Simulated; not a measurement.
# Zn2CdTe3: a closer look at a trial structure

This session takes a relaxed cell of Zn2CdTe3 and sets out to compute bands, density of states and charges, tighten the relaxation, test it by its phonons and compute the optical spectrum.

Computed with an electronic-structure code (DFT PBE, scalar-relativistic, plane waves, PAW, unless a step's input says otherwise).

## (1) The structure to begin with

It takes space group P3m1 (No. 156, trigonal). Conventional cell: a = 4.467 Å, b = 4.467 Å, c = 11.001 Å, α = 90.00°, β = 90.00°, γ = 120.00°. Around Zn (site symmetry 3m) lie 4 Te at 2.67 to 2.71 Å. Zn (site symmetry 3m) has 4 Te at 2.68 to 2.71 Å as nearest neighbours. Around Cd (site symmetry 3m) lie 4 Te at 2.81 to 2.85 Å. Te (site symmetry 3m) is surrounded by 1 Zn at 2.67 Å and 3 Cd at 2.81 Å. Te (site symmetry 3m) has 3 Zn at 2.71 Å and 1 Cd at 2.85 Å as nearest neighbours. Te (site symmetry 3m) has 4 Zn at 2.68 to 2.71 Å as nearest neighbours.

As a file:

```xyz
6
Lattice="4.4673 0.0000 0.0000 -2.2336 3.8688 0.0000 0.0000 0.0000 11.0010" Properties=species:S:1:pos:R:3 pbc="T T T"
Zn    0.0000    0.0000    0.0800
Zn    2.2336    1.2896    3.5991
Cd    0.0000    2.5792    7.2944
Te    0.0000    0.0000    8.4103
Te    0.0000    2.5792    4.4469
Te    2.2336    1.2896    0.9215
```

The cell was relaxed beforehand at this level, from a generated guess; it needn't be the stable form of this composition. At a tolerance of 0.02 Å it has space group P3m1 (No. 156); it has 31.69 Å³/atom, an uncorrected energy of -0.45 eV/atom over the elements.

## (2) Static run: bands, density of states and charges

Contents of input.yaml:

```yaml
crystal:
  lattice:
    - [4.4672939318, 0.0, 0.0]
    - [-2.2336469659, 3.8687900311, 0.0]
    - [0.0, 0.0, 11.0010087431]
  atoms:
    - { symbol: Zn, position: [0.0, 0.0, 0.0072744669] }
    - { symbol: Zn, position: [0.6666666667, 0.3333333333, 0.3271570416] }
    - { symbol: Cd, position: [0.3333333333, 0.6666666667, 0.6630682189] }
    - { symbol: Te, position: [0.0, 0.0, 0.7645034224] }
    - { symbol: Te, position: [0.3333333333, 0.6666666667, 0.404228082] }
    - { symbol: Te, position: [0.6666666667, 0.3333333333, 0.0837687682] }
basis:
  ecutwfc: 420
kpoints:
  mp_grid: { grid: [6, 6, 4] }
  band_path:
    path:
      - [[0.0, 0.0, 0.0], [0.5, 0.0, 0.0], [0.33333333, 0.33333333, 0.0], [0.0, 0.0, 0.0], [0.0, 0.0, 0.5], [0.5, 0.0, 0.5], [0.33333333, 0.33333333, 0.5], [0.0, 0.0, 0.5]]
      - [[0.5, 0.0, 0.5], [0.5, 0.0, 0.0]]
      - [[0.33333333, 0.33333333, 0.5], [0.33333333, 0.33333333, 0.0]]
    npoints: 14
hamiltonian:
  xc: pbe
scf:
  occupations: { method: gaussian, width: 0.02 }
  n_extra_bands: 15
output:
  forces: true
  stress: true
  eigenvalues: true
  populations: true
  dos: { projected: true, de: 0.02, nscf_kmesh: { grid: [9, 9, 6] } }
  bader: true
  write_density: true
  write_potential: true
  elf: true
  volumetric_format: npy
```

Run with:

```bash
$ dft run input.yaml --threads 1 --pin off --max-ram 2560MiB --backend cpu --events-out ev --progress --plain --runs-dir out
```

Log:

```text
Warning: RAYON_NUM_THREADS=1 ignored (pool sized by the plan → 1); use --threads N
scf.n_extra_bands = 15 over 46 filled bands (N_el = 92.0): the run solves 61 bands
Engine: dft, aarch64-unknown-linux-gnu
Pseudopotentials: kind: paw
Pseudopotential: Zn, paw, valence charge 12, recommended cutoff 420 eV (normal), Zn.paw
Pseudopotential: Cd, paw, valence charge 20, recommended cutoff 420 eV (normal), Cd.paw
Pseudopotential: Te, paw, valence charge 16, recommended cutoff 420 eV (normal), Te.paw
Functional definition: PBE
  parameter kappa = 0.804
  parameter beta = 0.06672455060314922
  exchange = pbe_x(kappa = kappa, mu = beta*pi^2/3)
  correlation = pbe_c(beta = beta)
Crystal: 6 atoms, lattice volume = 190.131 Å³
Basis set: ecut = 420 eV, 3715 PW (Γ), exchange–correlation on 60×60×150 points (8 copies of the dense FFT grid, shifted against one another)
Bands: 61, of which v1, the nominal top of the filled ones, is band 46 counted from 1 (45 counted from 0)
Symmetry: 6 space group operations
Space group: P3m1 (ITA 156), of the structure as read, at distance tolerance 5.8e-5 Å
k-points: 24 of 144 (time reversal used)
Non-local potential: Zn, projectors of the file, l = 0: 2, l = 1: 2, l = 2: 3, l = 3: 1
Non-local potential: Cd, projectors of the file, l = 0: 3, l = 1: 2, l = 2: 2, l = 3: 1
Non-local potential: Te, projectors of the file, l = 0: 2, l = 1: 2, l = 2: 2, l = 3: 2
PAW form: soft (Blöchl's): semilocal exchange-correlation on the pseudo side does not see the compensation charge
PAW one-centre angular grid: Zn, 590 points (default); XC on 64 Gauss nodes
PAW one-centre angular grid: Cd, 590 points (default); XC on 64 Gauss nodes
PAW one-centre angular grid: Te, 590 points (default); XC on 64 Gauss nodes
Initial density: superposition of atomic densities (neutral atoms: chi_scale 0, normalization atom), corrected by the library's trained network
Initial wavefunctions: pseudopotential atomic-orbital guess
Functional: x = pbe(κ = 0.804, μ = 0.2195149727645171), c = pbe(β = 0.06672455060314922)
SCF iter   1: F=—  HF=-35835.080755 eV  |F-HF|=—  |Δ(HF+E_count)|=         —  Δρ=1.13e-3  dr2=6.17e-3  ethr=1.77e-3  ⟨swp⟩=7.4  Hψ=6356  notcnv=0  defer=54
preconditioner: auto → Resta (q_TF=auto, 2.417 Å⁻¹)  ε∞=3.9  [insulator: Δε(μ)=0.706 eV  Ē_g=11.589 eV  σ=0.020 eV  W_gap=1.00  n_scr=50 (ndim 8)  ℏωp=19.8 eV  f_vac=0.149  D(μ)=0.00/eV (n_scr^D=0)  ε∞_Penn≈3.9]
SCF iter   2: F=—  HF=-35835.080144 eV  |F-HF|=—  |Δ(HF+E_count)|=   6.11e-4  Δρ=7.49e-4  dr2=2.13e-3  ethr=6.70e-6  ⟨swp⟩=2.2  Hψ=2485  notcnv=0  defer=231
SCF iter   3: F=—  HF=-35835.080093 eV  |F-HF|=—  |Δ(HF+E_count)|=   5.14e-5  Δρ=4.11e-4  dr2=2.47e-4  ethr=2.31e-6  ⟨swp⟩=2.0  Hψ=2004  notcnv=0  defer=231
SCF iter   4: F=—  HF=-35835.080062 eV  |F-HF|=—  |Δ(HF+E_count)|=   3.09e-5  Δρ=1.63e-4  dr2=8.44e-5  ethr=2.69e-7  ⟨swp⟩=2.0  Hψ=1798  notcnv=0  defer=231
SCF iter   5: F=—  HF=-35835.080127 eV  |F-HF|=—  |Δ(HF+E_count)|=   6.48e-5  Δρ=1.10e-4  dr2=2.73e-5  ethr=9.18e-8  ⟨swp⟩=2.0  Hψ=1668  notcnv=0  defer=231
SCF iter   6: F=—  HF=-35835.080149 eV  |F-HF|=—  |Δ(HF+E_count)|=   2.21e-5  Δρ=3.42e-5  dr2=3.00e-6  ethr=2.97e-8  ⟨swp⟩=2.0  Hψ=1875  notcnv=0  defer=231
SCF iter   7: F=—  HF=-35835.080152 eV  |F-HF|=—  |Δ(HF+E_count)|=   3.39e-6  Δρ=1.13e-5  dr2=2.43e-7  ethr=3.26e-9  ⟨swp⟩=2.0  Hψ=2310  notcnv=0  defer=231
SCF iter   8: F=-35835.080153 eV  HF=-35835.080153 eV  |F-HF|=2.81e-8  |Δ(HF+E_count)|=   4.84e-7  Δρ=4.37e-6  dr2=3.86e-8  ethr=1.09e-10  ⟨swp⟩=16.6  Hψ=12143  notcnv=0
SCF 1 converged in 8 iterations: F = -35835.080153 eV  dr2 = 3.86e-8
NSCF: frozen V_eff on 129 k-points
NSCF: frozen V_eff on 62 k-points
SCF converged after 8 iterations
Free energy (F): -35835.080153 eV
Harris-Foulkes:  -35835.080153 eV  (|F-HF|=2.81e-8)
Internal energy: -35835.080153 eV  (E = F + TS)
E sigma→0 (E₀):  -35835.080153 eV
Fermi energy:    7.003018 eV
--- Per-component energies (eV) ---
  E_band       = -1376.172407
  E_kinetic    = 1306.264790
  E_local      = -12397.482904  (includes V_loc(G=0)·N_el)
  E_nonlocal   = 331.151903
  E_hartree    = 6248.123452
  E_xc         = -821.957152
  E_vxc        = -635.229058  (∫ρ·V_xc dr)
  E_paw        = -21727.863795  (= ΣΔE_a)
  E_vpaw       = -2477.122817  (= ΣTr[D̂ρ^β])
  E_aug_tail   = -0.001280  (compensation charges beyond the density's cutoff)
  E_ewald      = -8773.315166
  E_smearing   = -0.000000  (= −TS)
  E_closure    = -0.000000  (closes the sum)
  Σ components = -35835.080153   (vs F -35835.080153, Δ=0.00e0)
--- Forces (eV/Å), atoms counted from 1 ---
  atom   1  Zn    -0.00000000    -0.00000000     0.00084059
  atom   2  Zn    -0.00000000    -0.00000000     0.00101531
  atom   3  Cd    -0.00000000    -0.00000000    -0.00003956
  atom   4  Te     0.00000000     0.00000000     0.00135416
  atom   5  Te     0.00000000     0.00000000    -0.00224863
  atom   6  Te     0.00000000     0.00000000    -0.00091047
  max |Σ_I F_I| component: 1.14e-5 eV/Å
--- Stress (GPa, compression-positive) ---
       -0.006292       0.000000      -0.000000
        0.000000      -0.006292       0.000000
       -0.000000       0.000000      -0.005691
  P = ⅓ Tr σ = -0.0061 GPa (-0.061 kbar)
--- Band table (eV; the first three rows and the last of 24) ---
  k-point 0: bands = ["-95.4566", "-56.5194", "-56.5194", "-56.5178", "-29.5685", "-29.5683", "-29.5683", "-29.5679", "-29.5679", "-29.5635", "-29.5619", "-29.5619", "-29.5586", "-29.5586", "-29.3454", "-29.3355", "-29.3355", "-29.3160", "-29.3160", "-4.7567", "-4.3219", "-4.1667", "-1.5659", "-1.5659", "-1.4314", "-1.3593", "-1.3593", "-0.1484", "-0.1484", "-0.1232", "-0.1232", "-0.1107", "-0.0027", "0.0251", "0.0251", "0.0320", "0.0320", "2.7103", "2.8678", "5.7805", "5.7805", "6.0341", "6.0341", "6.5020", "6.6463", "6.6463", "7.3593", "8.1311", "8.8286", "11.0371", "11.0371", "11.0490", "11.5456", "11.5456", "12.0561", "12.0561", "12.8275", "13.3796", "13.9952", "14.6501", "14.9350"]
  k-point 1: bands = ["-95.4566", "-56.5194", "-56.5194", "-56.5178", "-29.5686", "-29.5683", "-29.5683", "-29.5679", "-29.5679", "-29.5635", "-29.5619", "-29.5619", "-29.5586", "-29.5586", "-29.3454", "-29.3355", "-29.3355", "-29.3160", "-29.3160", "-4.7300", "-4.4099", "-4.1047", "-1.5659", "-1.5659", "-1.4259", "-1.3593", "-1.3593", "-0.1488", "-0.1488", "-0.1268", "-0.1229", "-0.1229", "0.0251", "0.0251", "0.0321", "0.0321", "0.0403", "2.1483", "3.6745", "5.7408", "5.7408", "5.7675", "6.1157", "6.1157", "6.5972", "6.5972", "7.8889", "8.1342", "8.8755", "10.9862", "11.1259", "11.1259", "11.5098", "11.5098", "12.0130", "12.0130", "12.1713", "13.8417", "14.2379", "14.9091", "15.1557"]
  k-point 2: bands = ["-95.4566", "-56.5194", "-56.5194", "-56.5178", "-29.5685", "-29.5683", "-29.5683", "-29.5679", "-29.5679", "-29.5635", "-29.5619", "-29.5619", "-29.5586", "-29.5586", "-29.3454", "-29.3355", "-29.3355", "-29.3160", "-29.3160", "-4.6922", "-4.4862", "-4.0656", "-1.5659", "-1.5659", "-1.4204", "-1.3593", "-1.3593", "-0.1492", "-0.1492", "-0.1373", "-0.1225", "-0.1225", "0.0251", "0.0251", "0.0321", "0.0321", "0.0807", "1.9046", "4.6250", "4.7752", "5.7120", "5.7120", "6.2014", "6.2014", "6.5332", "6.5332", "8.0877", "8.2596", "8.9380", "10.9773", "11.2586", "11.2586", "11.4367", "11.4367", "11.6968", "11.9611", "11.9611", "13.9658", "14.8785", "14.9250", "15.1231"]
  k-point 23: bands = ["-95.4566", "-56.5195", "-56.5195", "-56.5178", "-29.5681", "-29.5680", "-29.5678", "-29.5676", "-29.5675", "-29.5629", "-29.5619", "-29.5618", "-29.5587", "-29.5587", "-29.3449", "-29.3357", "-29.3355", "-29.3156", "-29.3155", "-3.9734", "-3.9292", "-3.9274", "-1.5150", "-1.3800", "-1.3673", "-1.3650", "-1.0066", "-0.0887", "-0.0835", "-0.0743", "0.0028", "0.0054", "0.0101", "0.0252", "0.0258", "0.1900", "0.2159", "2.0324", "2.0347", "2.5267", "3.9605", "3.9836", "4.2938", "4.8968", "4.9065", "4.9151", "10.0977", "10.2404", "10.3067", "11.0617", "11.2190", "11.3691", "12.2139", "12.3348", "12.8632", "13.6522", "13.7059", "14.1475", "14.6700", "14.7429", "14.9498"]
--- Löwdin populations: 6 sites ---
  site symbol       q [e]
     0     Zn     10.8812
     1     Zn     10.8846
     2     Cd     18.8648
     3     Te     16.9321
     4     Te     16.8936
     5     Te     16.8838
  spilling = 0.007173 (of n_electrons = 92.000000)
--- Bader charges: 6 sites ---
  site symbol  charge [e]  shift [e]
     0     Zn      0.5387     0.0028
     1     Zn      0.5331     0.0028
     2     Cd      0.5038     0.0010
     3     Te     -0.5200     0.0015
     4     Te     -0.5304     0.0023
     5     Te     -0.5253     0.0028
  estimated error of the sums over rays = 3.3e-4 e
```

Wall time 3.4 min (1 thread of Arm Neoverse V2, shared host); peak memory 0.98 GiB.

Per atom:

| atom | Löwdin electrons | Bader charge (e) | Bader volume (Å³) |
| --- | --- | --- | --- |
| Zn1 | 10.88 | +0.54 | 18.9 |
| Zn2 | 10.88 | +0.53 | 18.9 |
| Cd3 | 18.86 | +0.50 | 25.4 |
| Te4 | 16.93 | -0.52 | 41.7 |
| Te5 | 16.89 | -0.53 | 43.3 |
| Te6 | 16.88 | -0.53 | 42.0 |

The Löwdin counts miss 0.66 of the 92 electrons, which the atomic orbitals do not span, so they are no charges.

From bands.tsv, the levels nearest the gap at the path's corners, in eV from the valence-band top:

```
point  band 43  band 44  band 45  band 46  band 47  band 48  band 49  band 50
    Γ    -0.61    -0.14     0.00     0.00     0.71     1.48     2.18     4.39
    M    -1.89    -1.79    -1.31    -0.99     2.26     2.42     2.52     2.89
    K    -2.62    -1.49    -1.43    -1.38     2.76     2.88     2.88     5.01
    Γ    -0.61    -0.14     0.00     0.00     0.71     1.48     2.18     4.39
    A    -0.45    -0.45    -0.11    -0.11     1.44     1.61     2.29     4.33
    L    -1.91    -1.61    -0.90    -0.79     1.61     2.38     2.90     3.51
    H    -2.35    -1.75    -1.74    -1.73     3.45     3.59     3.66     4.42
    A    -0.45    -0.45    -0.11    -0.11     1.44     1.61     2.29     4.33
    L    -1.91    -1.61    -0.90    -0.79     1.61     2.38     2.90     3.51
    M    -1.89    -1.79    -1.31    -0.99     2.26     2.42     2.52     2.89
    H    -2.35    -1.75    -1.74    -1.73     3.45     3.59     3.66     4.42
    K    -2.62    -1.49    -1.43    -1.38     2.76     2.88     2.88     5.01
```

Highest filled and lowest empty level along the path:

```
distance (1/Å)  highest filled (eV)  lowest empty (eV)
          0.00                 0.00               0.71
          0.23                -0.23               1.74
          0.46                -0.66               2.26
          0.70                -0.95               2.27
          0.88                -1.02               2.33
          1.01                -1.15               2.47
          1.15                -1.26               2.63
          1.28                -1.38               2.76
          1.55                -0.82               2.88
          1.82                -0.33               2.38
          2.08                -0.07               1.27
          2.26                 0.00               0.79
          2.34                -0.04               1.16
          2.42                -0.09               1.41
          2.50                -0.11               1.44
          2.74                -0.20               2.17
          2.97                -0.51               2.01
          3.20                -0.75               1.67
          3.38                -0.89               1.72
          3.52                -1.06               2.34
          3.65                -1.35               3.02
          3.79                -1.73               3.45
          4.05                -1.29               2.81
          4.32                -0.78               2.52
          4.59                -0.16               1.81
          4.74                -0.79               1.62
          4.82                -0.83               1.82
          4.91                -0.91               2.15
          4.99                -0.99               2.26
          5.05                -1.71               3.40
          5.13                -1.57               3.12
          5.21                -1.44               2.86
          5.29                -1.38               2.76
```

States per cell in windows of 1 eV, from dos.tsv and pdos.tsv (zero at the valence-band top):

```
from  to  total  Zn 4s  Zn 3d  Cd 4d  Te 5p
  -8  -7   3.29   0.02   0.05   3.03   0.05
  -7  -6  20.00   0.06  19.40   0.05   0.35
  -6  -5   0.00   0.00   0.00   0.00   0.00
  -5  -4   3.67   1.00   0.07   0.02   2.12
  -4  -3   1.66   0.18   0.05   0.02   0.97
  -3  -2   3.87   0.10   0.08   0.03   3.38
  -2  -1   6.16   0.06   0.11   0.06   5.55
  -1   0   2.65   0.01   0.05   0.04   2.42
   0   1   0.00   0.00   0.00   0.00   0.00
   1   2   0.35   0.14   0.00   0.00   0.10
   2   3   3.86   1.04   0.01   0.00   1.15
   3   4   3.30   0.48   0.00   0.00   0.71
   4   5   4.43   0.18   0.00   0.00   0.30
   5   6   5.12   0.07   0.00   0.00   0.23
```

A further 51 or so states lie below the table's range.

Density in a lattice plane of the grid's cell (edges 4.47 and 11.00 Å, at 0.000 of the third edge), which holds Zn and Te.

Ten even steps from '0' (0.00 e/Å³) to '9' (42.81 e/Å³):
```
0000000000
0000000000
0000000000
2000000000
3100000001
0000000000
0000000000
0000000000
0000000000
0000000000
0000000000
0000000000
0000000000
0000000000
0000000000
0000000000
0000000000
0000000000
1000000000
9100000001
```
Columns run along the first of these edges and rows up along the second, over one cell in 10 and 20 even steps from the bottom left corner. Atoms in the plane (fractional): Zn at (0.00, 0.01), Te at (0.00, 0.76).

ELF in the same plane.

Ten even steps from ' ' (0.00) to '@' (0.71):
```
..::::::::::::::::::
****++::      ::++**
##%%@@**..  ..**@@%%
  --##@@--..--@@##--
  ..##@@==::==@@##..
==**%%##::::::##%%**
%%%%##--::::::--##%%
----::..::::::..::--
      ..::::::..    
      --++**++--    
    ::**%%@@%%**::  
    --##@@@@@@##--  
    ::**%%%%%%**::  
    ..--======--..  
      ..::::::..    
      ..::--::..    
....::++######++::..
::::--##%%%%%%##--::
  ..::**@@@@@@**::..
    ::==**##**==::  
```
Columns run along the first of these edges and rows up along the second, over one cell in 10 and 20 even steps from the bottom left corner. Atoms in the plane (fractional): Zn at (0.00, 0.01), Te at (0.00, 0.76).

Both are smooth fields of the valence electrons: close to the nuclei they are not physical.

The highest ELF values outside the cores: 0.72 on the Te–Zn line, 1.2 Å from Te; 0.68 beside Te, off the lines to its neighbours, 1.3 Å from Te; 0.68 on the Te–Cd line, 1.3 Å from Te.

## (3) Tight relaxation for the response runs, on the response runs' mesh and smearing

Contents of input.yaml:

```yaml
crystal:
  lattice:
    - [4.4672939318, 0.0, 0.0]
    - [-2.2336469659, 3.8687900311, 0.0]
    - [0.0, 0.0, 11.0010087431]
  atoms:
    - { symbol: Zn, position: [0.0, 0.0, 0.0072744669] }
    - { symbol: Zn, position: [0.6666666667, 0.3333333333, 0.3271570416] }
    - { symbol: Cd, position: [0.3333333333, 0.6666666667, 0.6630682189] }
    - { symbol: Te, position: [0.0, 0.0, 0.7645034224] }
    - { symbol: Te, position: [0.3333333333, 0.6666666667, 0.404228082] }
    - { symbol: Te, position: [0.6666666667, 0.3333333333, 0.0837687682] }
basis:
  ecutwfc: 420
kpoints:
  mp_grid: { grid: [6, 6, 4] }
hamiltonian:
  xc: pbe
scf:
  occupations: { method: fixed }
output:
  forces: true
  stress: true
  eigenvalues: true
relax:
  adjacent_minimum: "off"
  f_tol: 0.001
  max_steps: 60
  cell: { stress_tol: 0.01 }
```

Run with:

```bash
$ dft run input.yaml --threads 1 --pin off --max-ram 2560MiB --backend cpu --events-out ev --progress --plain --runs-dir out
```

Log, shortened:

```text
Warning: RAYON_NUM_THREADS=1 ignored (pool sized by the plan → 1); use --threads N
[...]
[... 5 set-up lines as earlier in the session ...]
[...]
Crystal: 6 atoms, lattice volume = 190.131 Å³
Basis set: ecut = 420 eV, 3715 PW (Γ), exchange–correlation on 60×60×150 points (8 copies of the dense FFT grid, shifted against one another)
Bands: 56, of which v1, the nominal top of the filled ones, is band 46 counted from 1 (45 counted from 0)
[... 2 set-up lines as earlier in the session ...]
k-points: 24 of 144 (time reversal used)
[...]
--- Band table (eV; the first three rows and the last of 24) ---
[...]
--- Relaxed structure (3 steps of the walk, 2 accepted, 1 SCFs on fresh bases) ---
  F+E_penalty+E_count = -35835.08015650 eV   max|allowed force component| = 9.049e-5 eV/Å   (the final SCF, on the basis selected at the relaxed cell)
  cell:  # Å, volume = 190.1005 Å³
    - [4.467099824419667, 1.4366831728642274e-20, -8.410140860819114e-20]
    - [-2.2335499122098335, 3.8686219291884365, 4.2050704304094184e-20]
    - [-2.0710531823775511e-19, 0.0, 11.000220649509522]
  atoms:
    - { symbol: Zn, position: [1.3938544620754644e-20, -4.978119590111067e-35, 0.007305056265509581] }
    - { symbol: Zn, position: [0.6666666666666667, 0.3333333333333333, 0.327160697783461] }
    - { symbol: Cd, position: [0.3333333333333333, 0.6666666666666666, 0.663057761263773] }
    - { symbol: Te, position: [1.0442509233754214e-20, 8.296865983518443e-35, 0.7645263394075129] }
    - { symbol: Te, position: [0.3333333333333333, 0.6666666666666666, 0.40418879162945515] }
    - { symbol: Te, position: [0.6666666666666667, 0.3333333333333333, 0.08376135365028879] }
```

Run time: 91 s. Hardware: 1 thread of Arm Neoverse V2, shared host; peak memory 0.52 GiB.

Step by step:

```
step  energy from step 1 (eV/cell)  largest force component (eV/Å)  pressure (GPa)  volume (Å³)
   1                        0.0000                          0.0023           -0.01       190.13
   2                        0.0000                          0.0030            0.00       190.09
   3                        0.0000                          0.0001            0.00       190.10
   4                        0.0000                          0.0001            0.00       190.10
```

Step 1 is the start. Step 4 repeats the geometry before it on a plane-wave basis chosen anew for that cell, so its energy need not be comparable with the rows above. Step 2 was tried and not accepted.

|  | before | after | change |
| --- | --- | --- | --- |
| a (Å) | 4.467 | 4.467 | 0.0 % |
| b (Å) | 4.467 | 4.467 | 0.0 % |
| c (Å) | 11.001 | 11.000 | 0.0 % |
| volume (Å³/atom) | 31.69 | 31.68 | 0.0 % |
| shortest distance (Å) | 2.671 | 2.671 | 0.0 % |
| space group (0.01 Å) | P3m1 | P3m1 | same |

Forces and stress were held to the start's 6 operations: a distortion of lower symmetry was not tested.

[end of part 1 of 2]
